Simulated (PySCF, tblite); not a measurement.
**C₆H₉F: infrared bands, NMR shifts, spin-spin couplings, electronic excitations and K edges in gas and solvents**

Aim: compute the infrared bands, NMR shifts, spin-spin couplings, electronic excitations and K edges of C₆H₉F (`CC[C@H](F)C1=CC1`), and see what a dielectric continuum does where one was used.

The runs use tblite 0.8.0 and PySCF 2.14.0, with density-fitted response routines of our own; the level of theory stands in each step. All values are computed, except where a source is named. Atoms count from 0, in the outputs and in this text.

## 1. The starting structure

16 atoms, charge 0, multiplicity 1; geometry from: force field or distance geometry start.

Bonds of the start (Å): C0–C1 1.51, C1–C2 1.51, C2–F3 1.38, C2–C4 1.50, C4–C5 1.34, C5–C6 1.50, C6–C4 1.50, C0–H7 1.12, C0–H8 1.11, C0–H9 1.12, C1–H10 1.11, C1–H11 1.13, C2–H12 1.09, C5–H13 1.09, C6–H14 1.09, C6–H15 1.14.

## 2. Optimising the geometry with GFN2-xTB

What the job is given:

```
{"job": {"kind": "relax", "xc": "GFN2-xTB", "basis": "xTB"}, "charge": 0, "multiplicity": 1}
C     -1.701500     0.600300     0.836500
C     -1.258500    -0.776300     0.399400
C     -0.229200    -0.734800    -0.699700
F      0.073700    -2.053900    -0.985800
C      1.050200    -0.095300    -0.240300
C      2.368700    -0.230100    -0.068300
C      1.775700     1.095600     0.302600
H     -2.058900     0.550800     1.895900
H     -0.897200     1.352300     0.729500
H     -2.613000     0.849700     0.228100
H     -2.156200    -1.285600    -0.005600
H     -0.899900    -1.373500     1.293900
H     -0.602500    -0.278400    -1.617600
H      3.305800    -0.791100    -0.108500
H      2.030900     1.946200    -0.337700
H      1.804400     1.233000     1.436100
```

On the command line:

```sh
> OMP_NUM_THREADS=1 python probes_run.py task.json out
```

This one command runs all jobs of the session in turn.

The log of the run:

```text
step      E/eV     max force
  0    -600.19666    1.883
  1    -600.41300    1.439
  2    -600.47246    1.508
  3    -600.52486    0.467
  4    -600.55300    0.479
  5    -600.57123    0.414
  6    -600.58450    0.285
  7    -600.59366    0.223
  8    -600.59993    0.215
  9    -600.60470    0.186
 10    -600.60903    0.153
 11    -600.61307    0.145
 12    -600.61653    0.162
 13    -600.61953    0.177
 14    -600.62243    0.142
 15    -600.62547    0.135
 16    -600.62875    0.163
 17    -600.63226    0.193
 18    -600.63601    0.207
 19    -600.64000    0.149
 20    -600.64406    0.155
 21    -600.64810    0.162
 22    -600.65206    0.174
 23    -600.65538    0.137
 24    -600.65750    0.105
 25    -600.65881    0.075
 26    -600.65994    0.077
 27    -600.66120    0.092
 28    -600.66268    0.101
 29    -600.66430    0.105
 30    -600.66592    0.108
 31    -600.66745    0.093
 32    -600.66884    0.091
 33    -600.67010    0.076
 34    -600.67124    0.087
 35    -600.67235    0.076
 36    -600.67357    0.080
 37    -600.67487    0.082
 38    -600.67607    0.081
 39    -600.67693    0.088
 40    -600.67746    0.089
 41    -600.67789    0.051
 42    -600.67835    0.035
 43    -600.67859    0.046
 44    -600.67886    0.039
 45    -600.67905    0.034
 46    -600.67930    0.038
 47    -600.67961    0.044
 48    -600.67994    0.039
 49    -600.68022    0.035
 50    -600.68048    0.038
 51    -600.68078    0.042
 52    -600.68115    0.047
 53    -600.68150    0.048
 54    -600.68176    0.033
 55    -600.68200    0.035
 56    -600.68225    0.040
 57    -600.68245    0.030
 58    -600.68257    0.024
 59    -600.68265    0.025
 60    -600.68275    0.026
 61    -600.68288    0.030
 62    -600.68299    0.024
 63    -600.68304    0.019
 64    -600.68307    0.018
 65    -600.68311    0.017
 66    -600.68316    0.020
 67    -600.68321    0.018
 68    -600.68325    0.012
 69    -600.68327    0.013
 70    -600.68330    0.013
 71    -600.68333    0.012
 72    -600.68335    0.012
 73    -600.68337    0.012
 74    -600.68339    0.010
```

Relaxation path: (not every step is listed)

```csv
step,energy from step 0 (eV),largest force (eV/Å)
0,0.0000,1.8834
1,-0.2163,1.4394
2,-0.2758,1.5080
3,-0.3282,0.4669
4,-0.3563,0.4791
5,-0.3746,0.4143
6,-0.3878,0.2851
7,-0.3970,0.2233
8,-0.4033,0.2147
14,-0.4258,0.1424
20,-0.4474,0.1549
26,-0.4633,0.0767
32,-0.4722,0.0913
38,-0.4794,0.0809
44,-0.4822,0.0390
50,-0.4838,0.0380
56,-0.4856,0.0396
62,-0.4863,0.0236
68,-0.4866,0.0122
69,-0.4866,0.0126
70,-0.4866,0.0130
71,-0.4867,0.0124
72,-0.4867,0.0124
73,-0.4867,0.0124
74,-0.4867,0.0095
```

Close pairs (by a distance rule), those that changed most:

```csv
bond,before (Å),after (Å),change (Å)
C6–H15,1.142,1.085,-0.057
C1–H11,1.134,1.092,-0.042
C4–C5,1.336,1.300,-0.037
C0–H9,1.124,1.088,-0.036
C2–C4,1.502,1.468,-0.034
C5–H13,1.093,1.061,-0.032
C0–H7,1.119,1.087,-0.032
C1–C2,1.506,1.533,+0.027
```

The next job starts from the end point, and lists it.

## 3. Vibrational analysis with GFN2-xTB

What the job is given:

```
{"job": {"kind": "ir", "xc": "GFN2-xTB", "basis": "xTB"}, "charge": 0, "multiplicity": 1}
C     -1.749132     0.601950     0.828869
C     -1.200057    -0.778932     0.497812
C     -0.200806    -0.730057    -0.664031
F     -0.026836    -2.015642    -1.158356
C      1.102440    -0.182591    -0.267710
C      2.389702    -0.281216    -0.117379
C      1.786520     1.028998     0.298770
H     -2.440617     0.536706     1.665020
H     -0.945636     1.282755     1.096830
H     -2.282160     1.016326    -0.024275
H     -2.014493    -1.445445     0.206080
H     -0.705744    -1.211955     1.369727
H     -0.619264    -0.146919    -1.499258
H      3.291580    -0.832729    -0.202810
H      1.922756     1.906463    -0.324691
H      1.684148     1.261232     1.353924
```

The log of the run:

```text
mode    cm-1     km/mol
  1      34.9      0.76
  2      89.5      0.57
  3     142.1      0.85
  4     196.8      1.86
  5     227.4      0.13
  6     266.5      2.49
  7     383.0      6.45
  8     487.8      3.24
  9     504.9      8.29
 10     679.8     15.95
 11     743.1      1.42
 12     847.6     12.32
 13     910.6     13.39
 14     946.9     10.95
 15     996.8     16.75
 16    1005.6     63.22
 17    1018.9      4.32
 18    1050.7     12.07
 19    1054.6     13.49
 20    1089.3      2.06
 21    1108.9      6.65
 22    1128.8      2.39
 23    1201.0      2.06
 24    1227.2      0.75
 25    1258.9      3.66
 26    1291.5     10.86
 27    1331.6      6.03
 28    1415.7      2.79
 29    1483.8      0.84
 30    1494.9      4.41
 31    1498.7      4.34
 32    1501.0      2.61
 33    1880.4     10.23
 34    2859.3     32.67
 35    2983.3     21.90
 36    2995.1     14.63
 37    2997.6     72.31
 38    3017.2     62.76
 39    3034.6     43.54
 40    3046.4     31.01
 41    3053.8     19.87
 42    3252.1      3.22
```

The strongest bands and the atoms that carry them (share of the mass-weighted mode):

```csv
cm⁻¹,km/mol,atoms
1006,63.2,"C2 43 %, F3 19 %, H14 11 %"
2859,32.7,H12 93 %
2983,21.9,"H10 56 %, H11 34 %"
2998,72.3,"H15 54 %, H14 34 %"
3017,62.8,"H14 58 %, H15 38 %"
3035,43.5,H9 89 %
3046,31.0,H7 88 %
3054,19.9,H8 89 %
```

## 4. Geometry optimisation at PBE0-D3(BJ)/def2-SVP

What the job is given:

```
{"job": {"xc": "PBE0", "basis": "def2-SVP", "d3": "d3bj", "grid": 1, "shake": 0.01, "kind": "geom"}, "charge": 0, "multiplicity": 1}
C     -1.728720     0.576390     0.833050
C     -1.205730    -0.783460     0.495660
C     -0.221010    -0.732380    -0.672680
F      0.006390    -2.013380    -1.161880
C      1.099630    -0.189270    -0.278260
C      2.385790    -0.276400    -0.119760
C      1.796100     1.027000     0.299010
H     -2.425160     0.542160     1.659970
H     -0.947460     1.288160     1.116180
H     -2.284860     1.013890    -0.014250
H     -2.023360    -1.448360     0.214910
H     -0.699940    -1.211040     1.376430
H     -0.647550    -0.136710    -1.508850
H      3.274890    -0.829960    -0.195800
H      1.918310     1.895700    -0.324430
H      1.683620     1.275290     1.361400
```

The log of the run:

```text
step   0  E = -333.18877101  max force = 0.024810
step   1  E = -333.19200435  max force = 0.003177
step   2  E = -333.19219742  max force = 0.000994
step   3  E = -333.19227738  max force = 0.001132
step   4  E = -333.19234631  max force = 0.001425
step   5  E = -333.19239526  max force = 0.000908
step   6  E = -333.19242038  max force = 0.000663
step   7  E = -333.19243155  max force = 0.000561
step   8  E = -333.19244098  max force = 0.000377
optimisation converged
```

It took 76 s on 1 thread of Arm Neoverse V2, shared host; peak memory 0.62 GiB.

Step by step:

```csv
step,energy from step 0 (eV),largest force component (eV/Å)
0,0.0000,1.2758
1,-0.0880,0.1634
2,-0.0932,0.0511
3,-0.0954,0.0582
4,-0.0973,0.0733
5,-0.0986,0.0467
6,-0.0993,0.0341
7,-0.0996,0.0288
8,-0.0999,0.0194
```

Distances of close pairs at the start and the end, largest changes first:

```csv
bond,before (Å),after (Å),change (Å)
C5–H13,1.050,1.086,+0.036
C6–H14,1.076,1.103,+0.027
C0–C1,1.496,1.519,+0.024
C0–H7,1.082,1.100,+0.018
C4–C6,1.516,1.500,-0.015
C2–F3,1.390,1.378,-0.012
C1–H10,1.091,1.102,+0.011
C5–C6,1.491,1.499,+0.008
```

The end geometry stands in the next job.

```csv
at the end point,value
point group (found at 0.08 Å tolerance),C1
"rotational constants (GHz, main isotopes)","3.311, 2.241, 1.437"
dipole moment (D),1.32
```

## 5. Nuclear shieldings: PBE0/pcSseg-1

What the job is given:

```
{"job": {"kind": "nmr", "xc": "PBE0", "basis": "pcSseg-1"}, "charge": 0, "multiplicity": 1}
C     -1.778943     0.616516     0.698672
C     -1.236369    -0.779344     0.442888
C     -0.124696    -0.831277    -0.597531
F      0.124920    -2.148585    -0.914161
C      1.127616    -0.189010    -0.157292
C      2.400677    -0.249900     0.086334
C      1.766271     1.092133     0.292255
H     -2.609180     0.583750     1.419168
H     -1.008957     1.286472     1.107701
H     -2.161768     1.075405    -0.226718
H     -2.036099    -1.443329     0.077086
H     -0.854367    -1.229002     1.373860
H     -0.468375    -0.323799    -1.520770
H      3.320791    -0.826046     0.119883
H      1.937137     1.902199    -0.436747
H      1.584614     1.466160     1.313558
```

With the program's defaults for keys left out, this is: GIAO PBE0/pcSseg-1 NMR shielding, non-relativistic, gas phase.

The log of the run:

```text
coarse grid: 13184 points
cycle   1  E = -333.2760159527  dE =  8.816e-01  |g| = 5.452e-01  |ddm| = 3.451e+00
cycle   2  E = -333.2478232518  dE =  2.819e-02  |g| = 7.112e-01  |ddm| = 9.753e-01
cycle   3  E = -333.3346728052  dE = -8.685e-02  |g| = 8.483e-02  |ddm| = 5.675e-01
cycle   4  E = -333.3357661293  dE = -1.093e-03  |g| = 4.766e-02  |ddm| = 1.104e-01
cycle   5  E = -333.3362818993  dE = -5.158e-04  |g| = 1.192e-02  |ddm| = 4.818e-02
cycle   6  E = -333.3363115588  dE = -2.966e-05  |g| = 3.534e-03  |ddm| = 1.315e-02
cycle   7  E = -333.3363143371  dE = -2.778e-06  |g| = 5.839e-04  |ddm| = 4.099e-03
final grid: 127200 points
cycle   8  E = -333.3868847051  dE = -3.782e-05  |g| = 8.361e-03  |ddm| = 3.190e-02
cycle   9  E = -333.3868757891  dE =  8.916e-06  |g| = 1.093e-02  |ddm| = 1.659e-02
cycle  10  E = -333.3869013724  dE = -2.558e-05  |g| = 1.460e-03  |ddm| = 9.312e-03
cycle  11  E = -333.3869017568  dE = -3.844e-07  |g| = 3.509e-04  |ddm| = 1.511e-03
cycle  12  E = -333.3869017806  dE = -2.384e-08  |g| = 1.657e-04  |ddm| = 4.598e-04
cycle  13  E = -333.3869017867  dE = -6.011e-09  |g| = 2.098e-05  |ddm| = 1.591e-04
cycle  14  E = -333.3869017867  dE = -8.208e-11  |g| = 7.715e-06  |ddm| = 2.513e-05
converged SCF energy = -333.3869017867

GIAO shielding tensors (ppm)
atom      isotropic    diamagn.    paramagn.     s11        s22        s33       span
  0 C      172.782     247.952     -75.171    166.232    168.024    184.089     17.856
  1 C      152.140     247.662     -95.521    132.117    154.978    169.326     37.209
  2 C       90.645     240.163    -149.519     57.870     74.777    139.288     81.418
  3 F      376.631     472.425     -95.794    347.214    380.601    402.078     54.865
  4 C       56.504     256.366    -199.863    -94.468     96.912    167.067    261.535
  5 C       75.149     257.274    -182.125    -64.790    108.220    182.017    246.807
  6 C      171.825     249.147     -77.322    134.969    147.277    233.228     98.259
  7 H       30.089      27.698       2.391     25.694     27.245     37.327     11.632
  8 H       29.963      30.758      -0.795     24.377     29.744     35.769     11.392
  9 H       30.227      29.666       0.561     26.583     28.061     36.036      9.453
 10 H       29.332      29.550      -0.218     24.434     28.991     34.571     10.137
 11 H       29.570      30.328      -0.758     26.295     28.921     33.493      7.198
 12 H       26.027      29.310      -3.283     23.213     26.441     28.428      5.216
 13 H       24.199      32.162      -7.963     20.326     24.267     28.004      7.678
 14 H       29.838      29.689       0.149     24.963     26.522     38.030     13.068
 15 H       29.869      30.085      -0.216     25.013     27.220     37.373     12.360
```

Wall time 25 s (1 thread of Arm Neoverse V2, shared host); peak memory 0.73 GiB.

Shifts follow as δ = σ(reference) − σ, with reference shieldings (ppm) from runs at the same level and on the same kind of geometry: 1H TMS 31.27, 13C TMS 184.4, 19F CFCl3 177.2. The references are single molecules in the gas phase, so shifts against H2O, NH3, PH3, H3PO4 or CFCl3 are not on the usual liquid scales and can be off by tens of ppm. Atoms listed in one row are averaged.

```csv
atoms,environment,σ (ppm),δ (ppm),δ scaled to CDCl3
C4,fully substituted alkene carbon,56.5,127.9,123.7
C5,alkene CH,75.1,109.3,105.6
C2,allylic sp3 CH bonded to F,90.6,93.8,90.5
C1,sp3 CH2,152.1,32.3,30.8
C6,three-membered-ring carbon,171.8,12.6,11.7
C0,methyl carbon,172.8,11.6,10.8
H13,hydrogen on an alkene CH,24.20,7.07,6.91
H12,hydrogen on an allylic sp3 CH bonded to F,26.03,5.24,5.18
H10,hydrogen on an sp3 CH2,29.33,1.93,2.05
H11,hydrogen on an sp3 CH2,29.57,1.70,1.82
H14,hydrogen on a three-membered-ring carbon,29.84,1.43,1.57
H15,hydrogen on a three-membered-ring carbon,29.87,1.40,1.54
"H7, H8, H9",hydrogen on a methyl carbon,30.09,1.17,1.33
F3,fluorine on an sp3 carbon,376.6,-199.4,–
```

The scaled column applies a straight-line fit of computed shieldings to shifts measured in CDCl3, and one for carbons that bear F (root-mean-square error 0.21 ppm for H, 2.0 ppm for C).

The run also stored atomic charges by several schemes (e):

```csv
atoms,Mulliken,IAO,Hirshfeld,ESP fit
C0,-0.31,-0.41,-0.11,-0.31
C1,-0.27,-0.26,-0.07,0.09
C2,0.22,0.18,0.07,0.09
F3,-0.33,-0.32,-0.11,-0.26
C4,-0.05,-0.01,-0.01,0.05
C5,-0.17,-0.16,-0.05,-0.19
C6,-0.17,-0.27,-0.10,-0.26
```

Mayer bond orders: C0–C1 1.04, C1–C2 1.03, C2–F3 0.87, C2–C4 0.94, C4–C5 1.74, C5–C6 0.94, C6–C4 0.90.

Ring of atoms C4, C5, C6: NICS(0) -29.7, NICS(1) -6.9, NICS(1)zz -14.5 ppm (means of both faces).

In rings of three or four atoms NICS is ruled by the nearby σ bonds, so it says little on aromaticity.

Orbitals, density, ELF and potential are computed afterwards from the orbital file.

Frontier orbitals at PBE0/pcSseg-1, with the share of their density that lies nearest to each atom:

```csv
orbital,energy (eV),lies on
HOMO,-7.10,"C4, C5 about 31 % each; H14, H15 about 11 % each"
LUMO,0.12,"C4, C5 about 32 % each; H13 11 %; H12 7 %"
```

ELF in a plane through or near 7 of the atoms.

Values, 10 rows by 14 columns:
```
0.00 0.00 0.00 0.00 0.00 0.00 0.00 0.00 0.00 0.00 0.00 0.00 0.00 0.00
0.00 0.00 0.00 0.00 0.00 0.00 0.00 0.00 0.00 0.00 0.00 0.00 0.00 0.00
0.00 0.00 0.00 0.00 0.02 0.13 0.01 0.01 0.42 0.03 0.01 0.00 0.00 0.00
0.00 0.00 0.00 0.11 0.45 0.78 0.15 0.43 1.00 0.45 0.66 0.27 0.00 0.00
0.00 0.00 0.03 0.45 0.62 0.37 0.50 0.03 0.68 0.55 0.84 0.47 0.00 0.00
0.00 0.00 0.13 0.66 0.18 0.28 0.69 0.37 0.57 0.71 0.06 0.01 0.00 0.00
0.00 0.00 0.57 0.85 0.44 0.38 0.38 0.39 0.50 0.99 0.99 0.07 0.00 0.00
0.00 0.00 0.00 0.02 0.01 0.09 0.87 0.61 0.32 0.21 0.49 0.00 0.00 0.00
0.00 0.00 0.00 0.00 0.00 0.02 0.29 0.39 0.14 0.00 0.00 0.00 0.00 0.00
0.00 0.00 0.00 0.00 0.00 0.00 0.00 0.00 0.00 0.00 0.00 0.00 0.00 0.00
```
The map spans 11.7 Å across and 10.0 Å up, centred on the molecule. Atoms in the plane (x, y in Å): C0 (1.8, 0.8), F3 (-0.1, -2.4), C4 (-1.1, -0.4), C5 (-2.4, -0.4), C6 (-1.8, 1.0), H8 (1.0, 1.6), H10 (2.1, -1.3).

On the surface of density 0.002 e/bohr³ the electrostatic potential runs from -1.09 V near F3 to 0.96 V near H13.

(Part 1 of 3 ends here.)
